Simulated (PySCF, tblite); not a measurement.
**CH₈Br₂SSi₃: geometry, infrared bands and NMR shifts**

Aim: predict the infrared bands and NMR shifts of CH₈Br₂SSi₃ (`[SiH3]C[Si](Br)(Br)S[SiH3]`).

Programs: tblite 0.8.0 and PySCF 2.14.0, with density-fitted response routines of our own. Each step states its level of theory. These are calculated values for one molecule in the gas phase, unless marked as measured. Atoms are numbered from 0 throughout.

## (1) Starting geometry

15 atoms, charge 0, multiplicity 1; geometry from: force field or distance geometry start.

Bonds of the start (Å): Si0–C1 1.82, C1–Si2 1.85, Si2–Br3 2.23, Si2–Br4 2.21, Si2–S5 2.14, S5–Si6 2.14, Si0–H7 1.49, Si0–H8 1.49, Si0–H9 1.48, C1–H10 1.10, C1–H11 1.10, Si6–H12 1.47, Si6–H13 1.48, Si6–H14 1.48.

## (2) Optimising the geometry with GFN2-xTB

What the job is given:

```
{"job": {"kind": "relax", "xc": "GFN2-xTB", "basis": "xTB"}, "charge": 0, "multiplicity": 1}
Si    -2.885300     0.193800    -0.002300
C     -1.443900    -0.510100     0.854900
Si     0.141300     0.066400     0.093000
Br     0.326800     2.281100     0.230500
Br     0.274900    -0.588600    -2.015800
S      1.685600    -0.867200     1.235600
Si     3.403000    -0.095000     0.223900
H     -2.904400     1.680900     0.080300
H     -4.129800    -0.296800     0.647800
H     -2.949000    -0.219800    -1.418400
H     -1.468100    -0.234600     1.921400
H     -1.493700    -1.611800     0.836600
H      3.393500    -0.532500    -1.176800
H      3.437200     1.377700     0.322800
H      4.607500    -0.635500     0.892700
```

Command:

```bash
$ OMP_NUM_THREADS=1 python probes_run.py task.json out
```

This one command runs all jobs of the session in turn.

What it wrote:

```text
step      E/eV     max force
  0    -624.53609    2.906
  1    -624.66787    0.890
  2    -624.70197    0.483
  3    -624.72581    0.423
  4    -624.74354    0.376
  5    -624.75925    0.280
  6    -624.76730    0.197
  7    -624.77207    0.136
  8    -624.77496    0.120
  9    -624.77727    0.104
 10    -624.77894    0.107
 11    -624.78032    0.090
 12    -624.78170    0.091
 13    -624.78303    0.090
 14    -624.78416    0.078
 15    -624.78513    0.096
 16    -624.78614    0.109
 17    -624.78710    0.080
 18    -624.78777    0.063
 19    -624.78817    0.060
 20    -624.78852    0.060
 21    -624.78897    0.056
 22    -624.78951    0.063
 23    -624.79005    0.068
 24    -624.79055    0.063
 25    -624.79102    0.080
 26    -624.79139    0.067
 27    -624.79160    0.037
 28    -624.79171    0.029
 29    -624.79182    0.033
 30    -624.79196    0.035
 31    -624.79211    0.039
 32    -624.79224    0.029
 33    -624.79234    0.027
 34    -624.79243    0.029
 35    -624.79253    0.032
 36    -624.79263    0.033
 37    -624.79271    0.031
 38    -624.79278    0.023
 39    -624.79287    0.032
 40    -624.79300    0.043
 41    -624.79315    0.048
 42    -624.79333    0.044
 43    -624.79350    0.037
 44    -624.79362    0.033
 45    -624.79370    0.029
 46    -624.79376    0.022
 47    -624.79381    0.020
 48    -624.79386    0.024
 49    -624.79391    0.026
 50    -624.79395    0.021
 51    -624.79397    0.012
 52    -624.79398    0.008
```

Step by step: (not every step is listed)

| step | energy from step 0 (eV) | largest force (eV/Å) |
| --- | --- | --- |
| 0 | 0.0000 | 2.9058 |
| 1 | -0.1318 | 0.8899 |
| 2 | -0.1659 | 0.4832 |
| 3 | -0.1897 | 0.4231 |
| 4 | -0.2075 | 0.3759 |
| 5 | -0.2232 | 0.2801 |
| 6 | -0.2312 | 0.1968 |
| 7 | -0.2360 | 0.1359 |
| 8 | -0.2389 | 0.1205 |
| 11 | -0.2442 | 0.0902 |
| 14 | -0.2481 | 0.0780 |
| 17 | -0.2510 | 0.0804 |
| 20 | -0.2524 | 0.0602 |
| 23 | -0.2540 | 0.0679 |
| 26 | -0.2553 | 0.0671 |
| 29 | -0.2557 | 0.0331 |
| 32 | -0.2562 | 0.0292 |
| 35 | -0.2564 | 0.0323 |
| 38 | -0.2567 | 0.0229 |
| 41 | -0.2571 | 0.0476 |
| 44 | -0.2575 | 0.0335 |
| 47 | -0.2577 | 0.0205 |
| 48 | -0.2578 | 0.0240 |
| 49 | -0.2578 | 0.0262 |
| 50 | -0.2579 | 0.0206 |
| 51 | -0.2579 | 0.0118 |
| 52 | -0.2579 | 0.0081 |

Distances of close pairs at the start and the end, largest changes first:

| bond | before (Å) | after (Å) | change (Å) |
| --- | --- | --- | --- |
| Si0–C1 | 1.819 | 1.912 | +0.093 |
| Si6–H14 | 1.480 | 1.450 | -0.030 |
| Si0–H7 | 1.490 | 1.461 | -0.028 |
| Si0–H8 | 1.487 | 1.460 | -0.028 |
| C1–Si2 | 1.851 | 1.878 | +0.027 |
| S5–Si6 | 2.138 | 2.161 | +0.023 |
| Si6–H13 | 1.476 | 1.456 | -0.021 |
| Si2–Br4 | 2.212 | 2.230 | +0.017 |

The next job starts from the end point, and lists it.

## (3) Vibrational analysis with GFN2-xTB

What the job is given:

```
{"job": {"kind": "ir", "xc": "GFN2-xTB", "basis": "xTB"}, "charge": 0, "multiplicity": 1}
Si    -3.041548     0.198924     0.000415
C     -1.476830    -0.500804     0.848180
Si     0.154235     0.057860     0.104422
Br     0.308729     2.282256     0.126322
Br     0.258604    -0.486700    -2.055062
S      1.787858    -0.821192     1.183440
Si     3.572297    -0.085557     0.211687
H     -2.998653     1.656841     0.090342
H     -4.184995    -0.351988     0.721429
H     -3.033225    -0.223430    -1.398432
H     -1.485224    -0.222271     1.901818
H     -1.510230    -1.589948     0.822203
H      3.510486    -0.536488    -1.171197
H      3.543471     1.365418     0.327269
H      4.590611    -0.734931     1.013424
```

What it wrote:

```text
mode    cm-1     km/mol
  1      27.7      1.47
  2      31.8      1.61
  3      60.5      2.29
  4      92.5      1.19
  5      92.9     12.65
  6      97.0      1.47
  7     104.7      6.19
  8     115.0      5.88
  9     146.4      8.03
 10     152.9     10.23
 11     219.0     12.70
 12     309.7     11.85
 13     430.5     24.50
 14     482.7     97.41
 15     502.8      6.15
 16     505.3     67.49
 17     540.5     25.58
 18     545.3     58.59
 19     582.1    123.93
 20     688.2     60.91
 21     694.0    137.45
 22     740.4     86.15
 23     767.9    174.86
 24     768.9     89.70
 25     774.5    497.64
 26     782.8    441.38
 27     791.8    251.60
 28     835.4     66.32
 29    1003.3      5.43
 30    1133.4    136.65
 31    1437.2      3.78
 32    2297.3     71.73
 33    2298.7    246.66
 34    2308.6    446.12
 35    2335.0    226.22
 36    2337.6     85.76
 37    2395.0    260.27
 38    2971.4     21.75
 39    2983.2      2.60
```

Which atoms move in the most intense modes:

| cm⁻¹ | km/mol | atoms |
| --- | --- | --- |
| 768 | 174.9 | H8 54 %, H7 20 %, H9 19 % |
| 774 | 497.6 | H14 26 %, H12 22 %, H13 22 %, H9 11 % |
| 783 | 441.4 | H9 37 %, H7 37 % |
| 792 | 251.6 | H9 23 %, H7 23 %, H8 22 %, Si0 12 % |
| 2299 | 246.7 | H9 69 %, H7 26 % |
| 2309 | 446.1 | H8 87 % |
| 2335 | 226.2 | H12 49 %, H13 47 % |
| 2395 | 260.3 | H14 96 % |

## (4) Nuclear shieldings: PBE0/pcSseg-1

Same as in step 3 but for these lines:

```diff
@@ -1,2 +1,2 @@
-{"job": {"kind": "ir", "xc": "GFN2-xTB", "basis": "xTB"}, "charge": 0, "multiplicity": 1}
+{"job": {"kind": "nmr", "xc": "PBE0", "basis": "pcSseg-1"}, "charge": 0, "multiplicity": 1}
 Si    -3.041548     0.198924     0.000415
```

Method: GIAO PBE0/pcSseg-1 NMR shielding, non-relativistic, gas phase.

What it wrote:

```text
coarse grid: 65176 points
cycle   1  E = -6456.2357662331  dE = -1.993e+00  |g| = 1.041e+00  |ddm| = 3.929e+00
cycle   2  E = -6456.2229577424  dE =  1.281e-02  |g| = 6.712e-01  |ddm| = 1.094e+00
cycle   3  E = -6456.2883824320  dE = -6.542e-02  |g| = 2.322e-01  |ddm| = 8.977e-01
cycle   4  E = -6456.3030709219  dE = -1.469e-02  |g| = 4.219e-02  |ddm| = 3.154e-01
cycle   5  E = -6456.3033658545  dE = -2.949e-04  |g| = 1.053e-02  |ddm| = 5.245e-02
cycle   6  E = -6456.3033950020  dE = -2.915e-05  |g| = 2.541e-03  |ddm| = 1.650e-02
cycle   7  E = -6456.3033968905  dE = -1.889e-06  |g| = 5.895e-04  |ddm| = 3.510e-03
final grid: 127856 points
cycle   8  E = -6456.3033618347  dE = -1.417e-08  |g| = 6.432e-04  |ddm| = 1.610e-03
cycle   9  E = -6456.3033617810  dE =  5.363e-08  |g| = 7.753e-04  |ddm| = 1.406e-03
cycle  10  E = -6456.3033619199  dE = -1.388e-07  |g| = 1.052e-04  |ddm| = 8.375e-04
cycle  11  E = -6456.3033619223  dE = -2.450e-09  |g| = 1.130e-05  |ddm| = 1.255e-04
cycle  12  E = -6456.3033619224  dE = -3.820e-11  |g| = 3.570e-06  |ddm| = 1.553e-05
converged SCF energy = -6456.3033619224

GIAO shielding tensors (ppm)
atom      isotropic    diamagn.    paramagn.     s11        s22        s33       span
  0 Si     425.932     878.721    -452.789    408.392    411.734    457.671     49.279
  1 C      176.343     259.710     -83.367    162.977    168.811    197.240     34.263
  2 Si     288.719     877.639    -588.920    277.262    277.813    311.082     33.820
  3 Br    2337.613    3127.299    -789.686   1922.704   2330.904   2759.231    836.528
  4 Br    2337.790    3127.554    -789.764   1922.907   2330.795   2759.669    836.762
  5 S      657.372    1060.574    -403.201    497.435    648.853    825.828    328.393
  6 Si     408.390     879.232    -470.842    374.318    406.062    444.790     70.472
  7 H       27.486      28.423      -0.937     22.563     28.231     31.664      9.101
  8 H       27.734      27.631       0.103     23.638     24.909     34.655     11.017
  9 H       27.488      28.472      -0.984     22.567     28.232     31.663      9.096
 10 H       30.942      31.588      -0.646     25.693     29.399     37.735     12.043
 11 H       30.936      31.937      -1.001     25.690     29.386     37.731     12.041
 12 H       26.744      28.830      -2.086     21.643     27.043     31.544      9.901
 13 H       26.744      28.749      -2.005     21.641     27.050     31.539      9.898
 14 H       27.081      28.178      -1.097     22.760     24.330     34.154     11.394
```

Run time: 2.3 min. Hardware: 1 thread of Arm Neoverse N1, shared host; peak memory 1.1 GiB.

The references, computed at this level on geometries of the same kind, shield at (ppm): 1H TMS 31.72, 13C TMS 186.9, 29Si TMS 349.2, 33S CS2 504, 79Br HBr 2622. Their shielding less the atom's gives the shift. The references are single molecules in the gas phase. Atoms listed in one row are averaged.

| atoms | environment | σ (ppm) | δ (ppm) | δ scaled to CDCl3 |
| --- | --- | --- | --- | --- |
| C1 | sp3 CH2 bonded to 2 Si | 176.3 | 10.6 | 8.4 |
| H12, H13, H14 | hydrogen on a silicon bonded to S | 26.86 | 4.86 | – |
| H7, H8, H9 | hydrogen on a silicon bonded to C | 27.57 | 4.15 | – |
| H10, H11 | hydrogen on an sp3 CH2 bonded to 2 Si | 30.94 | 0.78 | 0.84 |
| Si2 | silicon bonded to C, 2 Br, S | 288.7 | 60.4 | – |
| Si6 | silicon bonded to S, 3 H | 408.4 | -59.2 | – |
| Si0 | silicon bonded to C, 3 H | 425.9 | -76.8 | – |
| Br3, Br4 | bromine bonded to Si | 2338 | 284 | – |
| S5 | sulfur bonded to 2 Si | 657 | -154 | – |

The scaled column applies a straight-line fit of computed shieldings to shifts measured in CDCl3, with any fitted terms for Cl, Br or S neighbours (root-mean-square error 0.16 ppm for H, 1.9 ppm for C).

The run also stored atomic charges by several schemes (e):

| atoms | Mulliken | IAO | Hirshfeld | ESP fit |
| --- | --- | --- | --- | --- |
| Si0 | 0.49 | 0.61 | 0.31 | 0.35 |
| C1 | -0.84 | -0.83 | -0.25 | -0.40 |
| Si2 | 0.99 | 0.83 | 0.31 | 0.02 |
| Br3, Br4 | -0.33 | -0.25 | -0.09 | -0.05 |
| S5 | -0.50 | -0.41 | -0.18 | -0.26 |
| Si6 | 0.48 | 0.56 | 0.30 | 0.38 |

Mayer bond orders: Si0–C1 0.88, C1–Si2 0.97, Si2–Br3 0.93, Si2–Br4 0.93, Si2–S5 1.05, S5–Si6 0.88.

The fields below are evaluated on a grid from the run's orbitals.

Frontier orbitals at PBE0/pcSseg-1, with the share of their density that lies nearest to each atom:

| orbital | energy (eV) | lies on |
| --- | --- | --- |
| HOMO | -7.64 | S5 71 %; Br3, Br4 about 9 % each |
| LUMO | -0.49 | Si2 35 %; Br3, Br4 about 20 % each; S5 17 % |

ELF in a plane through or near 7 of the atoms.

Ten even steps from ' ' (0.00) to '@' (1.00):
```
                                                        
                                                        
                  ::----..                              
                ..++##**--                              
      ::####    --##@@%%**      ....        ..          
      %%@@@@++  --##==##**    ::====..    **%%++        
    ::@@@@@@@@..++==%%..**....==****--  ==@@@@@@::      
    ::@@@@@@@@--##++##..%%--++****::**--%%@@@@@@**      
    ..@@@@@@--::==%%==##%%..--@@====%%::##@@@@@@**      
      ==%%##==%%..##++##..##==@@##%%==**..@@@@@@==      
      ..==----##  ++--++  ++**##**%%..****%%@@##..      
        ......  ..::  ::..--  --::--  ##--::--..        
          ..--==--    ..------..  ..::..::::..          
          ..::::..      ..::::      ::==--..            
                                    ..::..              
                                                        
                                                        
                                                        
                                                        
                                                        
```
The map spans 14.4 Å across and 8.2 Å up, centred on the molecule. Atoms in the plane (x, y in Å): Si0 (3.0, -0.2), C1 (1.5, 0.8), Si2 (-0.2, -0.1), S5 (-1.8, 1.3), Si6 (-3.6, 0.0), H8 (4.2, 0.7), H14 (-4.6, 1.1).

log10 of the density (e/Å³) in the same plane.

Ten even steps from '0' (-4.0) to '9' (2.0):
```
0000000001110000000000000000
0000000112222100000000000000
0000111223333211221000000000
0001222234444323332211110000
0012333345554334443222221000
0123444456665445554333331000
0124565556976445665445432100
0124676566976556876556543100
0124566666666666876566643100
0123557965566976666876543100
0123457965556986566986542100
0012445654455765555875432100
0012345554445554445654321000
0001234443345554344554321000
0001223333334444334443210000
0000112222234443223332110000
0000011111223333212221100000
0000000000122222111110000000
0000000000001111000000000000
0000000000000000000000000000
```
The map spans 14.4 Å across and 8.2 Å up, centred on the molecule. Atoms in the plane (x, y in Å): Si0 (3.0, -0.2), C1 (1.5, 0.8), Si2 (-0.2, -0.1), S5 (-1.8, 1.3), Si6 (-3.6, 0.0), H8 (4.2, 0.7), H14 (-4.6, 1.1).

On the surface of density 0.002 e/bohr³ the electrostatic potential runs from -0.67 V near S5 to 1.35 V near H14.

## (5) Outcome

```
                                                                quantity                   value
                               strongest single infrared mode (GFN2-xTB)    774 cm⁻¹, 498 km/mol
                                            zero-point energy (GFN2-xTB)           50.6 kcal/mol
                                  13C shifts against TMS (PBE0/pcSseg-1)                10.6 ppm
  1H shifts against TMS (PBE0/pcSseg-1, means over atoms taken as alike)    4.86, 4.15, 0.78 ppm
                                 29Si shifts against TMS (PBE0/pcSseg-1)  60.4, -59.2, -76.8 ppm
79Br shifts against HBr (PBE0/pcSseg-1, means over atoms taken as alike)                 284 ppm
                                  33S shifts against CS2 (PBE0/pcSseg-1)                -154 ppm
                                   surface potential, least and greatest      -0.67 V and 1.35 V
```

Over 52 steps the energy fell by 0.258 eV; of the close pairs, Si0–C1 changed most, 1.819 to 1.912 Å. No mode is imaginary among the 39: a minimum at this level. The strongest single mode, at 774 cm⁻¹, is carried by H14, H12, H13, H9. Unscaled tight-binding wavenumbers are off by several per cent, some by more. Its intensities can rank the bands wrongly. At PBE0/pcSseg-1: The largest span, 837 ppm, is at Br3, Br4, where the paramagnetic term is -790 ppm. At PBE0/pcSseg-1, counted by nearest atom on the grid, the HOMO lies on S5 71 %; Br3, Br4 about 9 % each, the LUMO on Si2 35 %; Br3, Br4 about 20 % each. Spin-orbit coupling is left out, which matters for shieldings and couplings at and beside the heavy atoms.
